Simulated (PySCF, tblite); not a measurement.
# C₅H₉F₃SeSi: geometry, infrared bands and NMR shifts

Wanted: the infrared bands and NMR shifts of C₅H₉F₃SeSi (`CC[Se][SiH2]CC(F)=C(F)F`), by calculation.

The runs use tblite 0.8.0 and PySCF 2.14.0, with density-fitted response routines of our own; the level of theory stands in each step. All values are computed, except where a source is named. Atoms are numbered from 0 throughout.

## (1) Starting geometry

19 atoms, charge 0, multiplicity 1; geometry from: force field or distance geometry start.

Bonds of the start (Å): C0–C1 1.51, C1–Se2 1.96, Se2–Si3 2.29, Si3–C4 1.88, C4–C5 1.50, C5–F6 1.36, C5–C7 1.31, C7–F8 1.36, C7–F9 1.35, C0–H10 1.13, C0–H11 1.12, C0–H12 1.10, C1–H13 1.10, C1–H14 1.10, Si3–H15 1.44, Si3–H16 1.48, C4–H17 1.10, C4–H18 1.13.

## (2) Optimising the geometry with GFN2-xTB

Job settings and geometry (Å):

```
{"job": {"kind": "relax", "xc": "GFN2-xTB", "basis": "xTB"}, "charge": 0, "multiplicity": 1}
C      3.892200     0.063800    -0.478600
C      2.744000    -0.913300    -0.538500
Se     1.447900    -0.587300     0.890900
Si    -0.360400     0.353700    -0.144400
C     -1.884400     0.395300     0.963300
C     -3.042600     0.643000     0.042500
F     -3.066200     1.778800    -0.708700
C     -3.984000    -0.274000     0.025000
F     -5.078700    -0.150600    -0.774800
F     -3.911300    -1.383100     0.791600
H      3.636900     0.996300    -1.061400
H      4.088700     0.321900     0.593600
H      4.766000    -0.450700    -0.902600
H      2.256200    -0.795200    -1.522100
H      3.141300    -1.926500    -0.357700
H     -0.105200     1.655800    -0.700600
H     -0.712700    -0.526900    -1.278600
H     -2.012200    -0.515700     1.566400
H     -1.825400     1.324000     1.602400
```

The run is started by

```console
> OMP_NUM_THREADS=1 python probes_run.py task.json out
```

One launch serves the whole session: the jobs run in the order shown.

Output:

```text
step      E/eV     max force
  0    -935.24295    1.665
  1    -935.43307    1.202
  2    -935.53963    0.969
  3    -935.59508    0.547
  4    -935.63605    0.463
  5    -935.65784    0.347
  6    -935.67293    0.298
  7    -935.68166    0.212
  8    -935.68906    0.212
  9    -935.69540    0.240
 10    -935.70167    0.268
 11    -935.70790    0.260
 12    -935.71401    0.251
 13    -935.71926    0.226
 14    -935.72362    0.186
 15    -935.72765    0.155
 16    -935.73173    0.167
 17    -935.73545    0.153
 18    -935.73818    0.122
 19    -935.74000    0.089
 20    -935.74156    0.096
 21    -935.74338    0.112
 22    -935.74568    0.148
 23    -935.74848    0.128
 24    -935.75173    0.152
 25    -935.75552    0.163
 26    -935.75985    0.222
 27    -935.76432    0.232
 28    -935.76801    0.136
 29    -935.77058    0.113
 30    -935.77271    0.128
 31    -935.77503    0.190
 32    -935.77743    0.176
 33    -935.77937    0.095
 34    -935.78071    0.080
 35    -935.78174    0.121
 36    -935.78299    0.149
 37    -935.78444    0.100
 38    -935.78574    0.062
 39    -935.78619    0.044
 40    -935.78669    0.057
 41    -935.78707    0.054
 42    -935.78752    0.067
 43    -935.78790    0.052
 44    -935.78827    0.044
 45    -935.78863    0.047
 46    -935.78901    0.052
 47    -935.78939    0.047
 48    -935.78974    0.037
 49    -935.79004    0.039
 50    -935.79033    0.036
 51    -935.79068    0.048
 52    -935.79112    0.056
 53    -935.79161    0.063
 54    -935.79213    0.058
 55    -935.79273    0.061
 56    -935.79353    0.084
 57    -935.79454    0.094
 58    -935.79548    0.068
 59    -935.79609    0.059
 60    -935.79651    0.057
 61    -935.79703    0.053
 62    -935.79770    0.096
 63    -935.79852    0.102
 64    -935.79927    0.063
 65    -935.79983    0.057
 66    -935.80022    0.058
 67    -935.80110    0.086
 68    -935.80180    0.078
 69    -935.80243    0.084
 70    -935.80305    0.089
 71    -935.80408    0.089
 72    -935.80574    0.134
 73    -935.80795    0.134
 74    -935.81002    0.107
 75    -935.81168    0.092
 76    -935.81283    0.118
 77    -935.81325    0.193
 78    -935.81476    0.102
 79    -935.81536    0.037
 80    -935.81564    0.029
 81    -935.81582    0.044
 82    -935.81605    0.045
 83    -935.81629    0.037
 84    -935.81651    0.034
 85    -935.81669    0.035
 86    -935.81689    0.034
 87    -935.81714    0.030
 88    -935.81740    0.036
 89    -935.81758    0.032
 90    -935.81767    0.018
 91    -935.81773    0.018
 92    -935.81781    0.022
 93    -935.81793    0.030
 94    -935.81809    0.031
 95    -935.81824    0.027
 96    -935.81836    0.024
 97    -935.81846    0.027
 98    -935.81863    0.039
 99    -935.81886    0.039
100    -935.81911    0.035
101    -935.81935    0.035
102    -935.81959    0.037
103    -935.81987    0.045
104    -935.82022    0.045
105    -935.82057    0.041
106    -935.82093    0.046
107    -935.82130    0.051
108    -935.82184    0.057
109    -935.82252    0.071
110    -935.82316    0.049
111    -935.82360    0.049
112    -935.82390    0.043
113    -935.82413    0.052
114    -935.82442    0.045
115    -935.82469    0.049
116    -935.82497    0.035
117    -935.82528    0.032
118    -935.82550    0.044
119    -935.82580    0.029
120    -935.82598    0.029
121    -935.82616    0.033
122    -935.82633    0.035
123    -935.82655    0.033
124    -935.82678    0.030
125    -935.82695    0.026
126    -935.82713    0.022
127    -935.82726    0.022
128    -935.82738    0.023
129    -935.82749    0.021
130    -935.82762    0.029
131    -935.82773    0.022
132    -935.82782    0.024
133    -935.82789    0.022
134    -935.82797    0.016
135    -935.82806    0.020
136    -935.82815    0.026
137    -935.82823    0.026
138    -935.82830    0.025
139    -935.82839    0.022
140    -935.82848    0.027
141    -935.82858    0.030
142    -935.82870    0.032
143    -935.82884    0.032
144    -935.82899    0.025
145    -935.82912    0.020
146    -935.82920    0.023
147    -935.82927    0.024
148    -935.82937    0.025
149    -935.82952    0.023
150    -935.82973    0.029
151    -935.82995    0.033
152    -935.83017    0.032
153    -935.83041    0.040
154    -935.83070    0.050
155    -935.83103    0.051
156    -935.83129    0.050
157    -935.83148    0.040
158    -935.83164    0.037
159    -935.83184    0.030
160    -935.83203    0.040
161    -935.83228    0.038
162    -935.83243    0.022
163    -935.83249    0.011
164    -935.83251    0.011
165    -935.83253    0.011
166    -935.83255    0.008
```

Relaxation path: (not every step is listed)

```
step  energy from step 0 (eV)  largest force (eV/Å)
   0                   0.0000                1.6653
   1                  -0.1901                1.2023
   2                  -0.2967                0.9691
   3                  -0.3521                0.5465
   4                  -0.3931                0.4633
   5                  -0.4149                0.3475
   6                  -0.4300                0.2984
   7                  -0.4387                0.2121
   8                  -0.4461                0.2122
  23                  -0.5055                0.1280
  38                  -0.5428                0.0623
  53                  -0.5487                0.0634
  68                  -0.5589                0.0783
  83                  -0.5733                0.0375
  98                  -0.5757                0.0394
 113                  -0.5812                0.0516
 128                  -0.5844                0.0227
 143                  -0.5859                0.0323
 158                  -0.5887                0.0366
 161                  -0.5893                0.0383
 162                  -0.5895                0.0222
 163                  -0.5895                0.0110
 164                  -0.5896                0.0112
 165                  -0.5896                0.0107
 166                  -0.5896                0.0084
```

Distances of close pairs at the start and the end, largest changes first:

```
   bond  before (Å)  after (Å)  change (Å)
 C0–H10       1.129      1.088      -0.041
 C4–H18       1.129      1.091      -0.038
  C7–F8       1.361      1.328      -0.033
 C0–H11       1.120      1.088      -0.032
 Si3–C4       1.884      1.915      +0.030
  C4–C5       1.500      1.473      -0.027
Si3–H15       1.439      1.464      +0.025
 C1–Se2       1.957      1.978      +0.021
```

The final coordinates are the input of the step that follows.

## (3) Infrared spectrum with GFN2-xTB

Job settings and geometry (Å):

```
{"job": {"kind": "ir", "xc": "GFN2-xTB", "basis": "xTB"}, "charge": 0, "multiplicity": 1}
C      3.435170     0.294348    -0.712829
C      2.847239    -1.008347    -0.213568
Se     1.446299    -0.749239     1.159036
Si    -0.185816     0.056570    -0.190442
C     -1.726992     0.158970     0.941517
C     -2.867736     0.702316     0.183559
F     -2.717111     1.970013    -0.257942
C     -3.983154     0.059020    -0.136538
F     -4.991152     0.536932    -0.857556
F     -4.228142    -1.194374     0.244878
H      2.680728     0.897357    -1.213062
H      3.847902     0.869017     0.113551
H      4.235269     0.086089    -1.421062
H      2.391824    -1.583073    -1.020294
H      3.608754    -1.619644     0.272334
H      0.120559     1.392532    -0.704670
H     -0.437224    -0.866904    -1.299844
H     -1.986625    -0.816778     1.345131
H     -1.499596     0.824445     1.775504
```

Output:

```text
mode    cm-1     km/mol
  1      14.7      1.19
  2      26.6      1.86
  3      44.2      0.20
  4      51.4      1.61
  5      68.4      1.82
  6     110.3      0.10
  7     129.7      1.25
  8     188.0      5.52
  9     190.2      4.33
 10     229.4      0.01
 11     271.8      0.24
 12     317.2      7.05
 13     377.6     18.96
 14     412.0     29.01
 15     437.3     34.56
 16     445.2     10.45
 17     474.1      3.65
 18     530.8      6.88
 19     531.8      6.45
 20     546.1      2.38
 21     685.9    537.57
 22     720.5     17.42
 23     761.7     10.40
 24     766.4     56.35
 25     771.5    228.00
 26     797.9     32.32
 27     999.1      0.67
 28    1004.2     11.05
 29    1021.3    230.70
 30    1072.9      1.61
 31    1145.2     97.98
 32    1195.4    200.35
 33    1205.6    180.37
 34    1221.1      1.31
 35    1230.3     59.83
 36    1235.3    141.29
 37    1404.1      9.90
 38    1430.2      5.92
 39    1437.7      0.30
 40    1485.7      7.89
 41    1491.4      1.60
 42    1786.2     47.65
 43    2241.0    290.68
 44    2257.8    158.00
 45    2970.0     14.85
 46    2976.8     25.11
 47    2977.6     10.98
 48    3021.4     32.86
 49    3025.8     13.70
 50    3035.4     22.36
 51    3038.2     13.77
```

Which atoms move in the most intense modes:

```
cm⁻¹  km/mol                                 atoms
 686   537.6          H15 47 %, H16 31 %, Si3 13 %
 772   228.0                    H16 40 %, H15 30 %
1021   230.7  H17 29 %, C5 20 %, F6 14 %, H18 10 %
1195   200.3             C7 72 %, F9 14 %, F8 13 %
1206   180.4           H17 49 %, C4 23 %, H18 18 %
1235   141.3                      C5 58 %, C4 17 %
2241   290.7                    H16 82 %, H15 14 %
2258   158.0                    H15 83 %, H16 15 %
```

## (4) NMR shieldings: PBE0/pcSseg-1

The job, as its differences from that of step 3:

```diff
@@ -1,2 +1,2 @@
-{"job": {"kind": "ir", "xc": "GFN2-xTB", "basis": "xTB"}, "charge": 0, "multiplicity": 1}
+{"job": {"kind": "nmr", "xc": "PBE0", "basis": "pcSseg-1"}, "charge": 0, "multiplicity": 1}
 C      3.435170     0.294348    -0.712829
```

Method: GIAO PBE0/pcSseg-1 NMR shielding, non-relativistic, gas phase.

Output:

```text
coarse grid: 77792 points
cycle   1  E = -3185.1608246163  dE =  2.104e-01  |g| = 9.977e-01  |ddm| = 4.062e+00
cycle   2  E = -3185.0609206492  dE =  9.990e-02  |g| = 1.170e+00  |ddm| = 1.268e+00
cycle   3  E = -3185.2678737576  dE = -2.070e-01  |g| = 2.222e-01  |ddm| = 8.837e-01
cycle   4  E = -3185.2752120192  dE = -7.338e-03  |g| = 5.476e-02  |ddm| = 1.739e-01
cycle   5  E = -3185.2756824743  dE = -4.705e-04  |g| = 1.802e-02  |ddm| = 5.611e-02
cycle   6  E = -3185.2757394325  dE = -5.696e-05  |g| = 4.556e-03  |ddm| = 1.643e-02
cycle   7  E = -3185.2757431627  dE = -3.730e-06  |g| = 1.413e-03  |ddm| = 4.726e-03
final grid: 164200 points
cycle   8  E = -3185.2757797102  dE =  5.264e-07  |g| = 2.150e-03  |ddm| = 3.581e-03
cycle   9  E = -3185.2757779190  dE =  1.791e-06  |g| = 3.490e-03  |ddm| = 4.482e-03
cycle  10  E = -3185.2757807759  dE = -2.857e-06  |g| = 2.613e-04  |ddm| = 2.859e-03
cycle  11  E = -3185.2757807911  dE = -1.520e-08  |g| = 3.235e-05  |ddm| = 2.243e-04
cycle  12  E = -3185.2757807913  dE = -1.492e-10  |g| = 8.206e-06  |ddm| = 2.903e-05
converged SCF energy = -3185.2757807913

GIAO shielding tensors (ppm)
atom      isotropic    diamagn.    paramagn.     s11        s22        s33       span
  0 C      165.805     246.917     -81.112    147.744    163.458    186.214     38.470
  1 C      158.907     249.306     -90.399    138.909    160.870    176.941     38.032
  2 Se    1959.284    3003.934   -1044.650   1531.897   1789.599   2556.356   1024.460
  3 Si     377.034     881.437    -504.403    337.559    369.112    424.430     86.871
  4 C      172.561     254.417     -81.855    162.273    165.316    190.095     27.822
  5 C       50.187     250.879    -200.691     11.217     57.374     81.971     70.754
  6 F      353.515     473.265    -119.750    289.152    363.780    407.614    118.461
  7 C       20.960     251.191    -230.230    -37.684     44.165     56.399     94.082
  8 F      278.577     466.637    -188.060    256.340    285.695    293.696     37.356
  9 F      296.410     474.851    -178.441    249.064    301.250    338.915     89.851
 10 H       30.208      30.517      -0.309     24.609     30.969     35.045     10.436
 11 H       30.233      29.140       1.093     25.899     28.632     36.169     10.270
 12 H       30.190      26.432       3.759     24.964     26.700     38.906     13.942
 13 H       28.962      31.635      -2.673     22.499     28.071     36.317     13.818
 14 H       29.171      30.049      -0.878     22.069     27.721     37.725     15.656
 15 H       26.376      30.703      -4.326     21.138     26.856     31.135      9.997
 16 H       26.850      31.152      -4.302     22.875     25.785     31.891      9.016
 17 H       29.528      32.348      -2.820     23.760     30.626     34.199     10.439
 18 H       29.575      30.702      -1.127     23.925     29.862     34.938     11.014
```

Run time: 1.9 min. Hardware: 1 thread of Arm Neoverse N1, shared host; peak memory 1.1 GiB.

The references, computed at this level on geometries of the same kind, shield at (ppm): 1H TMS 31.72, 13C TMS 186.9, 29Si TMS 349.2, 19F CFCl3 170.9, 77Se Me2Se 1758. Their shielding less the atom's gives the shift. The references are single molecules in the gas phase, so shifts against H2O, NH3, PH3, H3PO4 or CFCl3 are not on the usual liquid scales and can be off by tens of ppm. Atoms listed in one row are averaged.

```
        atoms                                  environment  σ (ppm)  δ (ppm)
           C7              fully substituted alkene carbon     21.0    166.0
           C5              fully substituted alkene carbon     50.2    136.7
           C1                         sp3 CH2 bonded to Se    158.9     28.0
           C0                                methyl carbon    165.8     21.1
           C4                 allylic sp3 CH2 bonded to Si    172.6     14.4
     H15, H16        hydrogen on a silicon bonded to C, Se    26.61     5.10
     H13, H14          hydrogen on an sp3 CH2 bonded to Se    29.07     2.65
     H17, H18  hydrogen on an allylic sp3 CH2 bonded to Si    29.55     2.17
H10, H11, H12                  hydrogen on a methyl carbon    30.21     1.51
          Se2                     selenium bonded to C, Si     1959     -201
          Si3                 silicon bonded to C, Se, 2 H    377.0    -27.9
           F8                             vinylic fluorine    278.6   -107.6
           F9                             vinylic fluorine    296.4   -125.5
           F6                             vinylic fluorine    353.5   -182.6
```

The run also stored atomic charges by several schemes (e):

```
atoms  Mulliken    IAO  Hirshfeld  ESP fit
   C0     -0.26  -0.42      -0.12    -0.09
   C1     -0.33  -0.34      -0.07    -0.05
  Se2     -0.36  -0.13      -0.05    -0.28
  Si3      0.66   0.63       0.29     0.28
   C4     -0.50  -0.55      -0.17    -0.37
   C5      0.08   0.20       0.04    -0.05
   F6     -0.27  -0.27      -0.08    -0.12
   C7      0.54   0.49       0.14     0.37
   F8     -0.24  -0.24      -0.07    -0.14
   F9     -0.25  -0.25      -0.07    -0.16
```

Mayer bond orders: C0–C1 1.02, C1–Se2 1.02, Se2–Si3 0.97, Si3–C4 0.87, C4–C5 1.03, C5–F6 0.94, C5–C7 1.73, C7–F8 1.01, C7–F9 1.00.

## (5) Results

```
                                                              quantity                               value
                             strongest single infrared mode (GFN2-xTB)                686 cm⁻¹, 538 km/mol
                                          zero-point energy (GFN2-xTB)                       79.8 kcal/mol
                                13C shifts against TMS (PBE0/pcSseg-1)  166.0, 136.7, 28.0, 21.1, 14.4 ppm
1H shifts against TMS (PBE0/pcSseg-1, means over atoms taken as alike)          5.10, 2.65, 2.17, 1.51 ppm
                             77Se shifts against Me2Se (PBE0/pcSseg-1)                            -201 ppm
                               29Si shifts against TMS (PBE0/pcSseg-1)                           -27.9 ppm
                              19F shifts against CFCl3 (PBE0/pcSseg-1)          -107.6, -125.5, -182.6 ppm
```

What this shows: Over 166 steps the energy fell by 0.590 eV; of the close pairs, C0–H10 changed most, 1.129 to 1.088 Å. No mode is imaginary among the 51: a minimum at this level. The strongest single mode, at 686 cm⁻¹, moves mainly H15 and H16. GFN2-xTB is a fitted tight-binding method: band positions and strengths are rough. Its intensities can rank the bands wrongly. At PBE0/pcSseg-1: Shielding is most anisotropic at Se2 (span 1024 ppm, paramagnetic term -1045 ppm). Spin-orbit coupling is left out, which matters for shieldings and couplings at and beside the heavy atoms.
